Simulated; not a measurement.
# Ti4Be: the cost of one run

Method: DFT PBE, scalar-relativistic, plane waves, PAW.

1 further run of the same task is left out (it didn't finish).

## Step 1: The starting structure

Symmetry: P-4m2, No. 115, tetragonal system. Conventional cell: a = 3.783 Å, b = 3.783 Å, c = 4.003 Å, α = 90.00°, β = 90.00°, γ = 90.00°. Around Ti (site symmetry -4m2) lie 2 Be at 2.00 Å and 4 Ti at 2.28 Å. Ti (site symmetry 2mm) has 2 Be at 2.03 Å and 4 Ti at 2.28 Å in its first shell of neighbours. Ti (site symmetry -4m2) has 4 Ti at 2.28 Å in its first shell of neighbours. Be (site symmetry -4m2) is surrounded by 6 Ti at 2.00 to 2.03 Å.

Coordinates:

```
Ti Be
1.0
     3.78263    0.00000    0.00000
     0.00000    3.78263    0.00000
     0.00000    0.00000    4.00303
Ti Be
4 1
Cartesian
  1.8913 1.8913 0.0000
  0.0000 1.8913 2.7282
  1.8913 0.0000 1.2748
  0.0000 0.0000 0.0000
  1.8913 1.8913 2.0015
```

Recipe of the guess: Fe4N type (Pm-3m) distorted into a subgroup (P-4m2, No. 115). Lengths come from tabulated atomic sizes and are only a guess.

## Step 2: Probe: one point on a coarse mesh

Contents of input.yaml:

```yaml
crystal:
  lattice:
    - [3.78262785, 0.0, 0.0]
    - [0.0, 3.78262785, 0.0]
    - [0.0, 0.0, 4.00303255]
  atoms:
    - { symbol: Ti, position: [0.5, 0.5, 0.0] }
    - { symbol: Ti, position: [0.0, 0.5, 0.68153075] }
    - { symbol: Ti, position: [0.5, 0.0, 0.31846925] }
    - { symbol: Ti, position: [0.0, 0.0, 0.0] }
    - { symbol: Be, position: [0.5, 0.5, 0.5] }
basis:
  ecutwfc: 420
kpoints:
  mp_grid: { grid: [4, 4, 4] }
hamiltonian:
  xc: pbe
scf:
  occupations: { method: gaussian, width: 0.1 }
  lower_state_search: "off"
output:
  forces: true
  stress: true
  eigenvalues: true
```

Run with:

```sh
$ dft run input.yaml --threads 1 --pin off --max-ram 2560MiB --backend cpu --events-out ev --progress --plain --runs-dir out
```

**Question.** How long does this run take on 1 thread of Intel Xeon at 2.50GHz (Skylake/Cascade Lake), shared host, and how much memory does it need?

About 4.8 s, with a peak of 0.32 GiB.
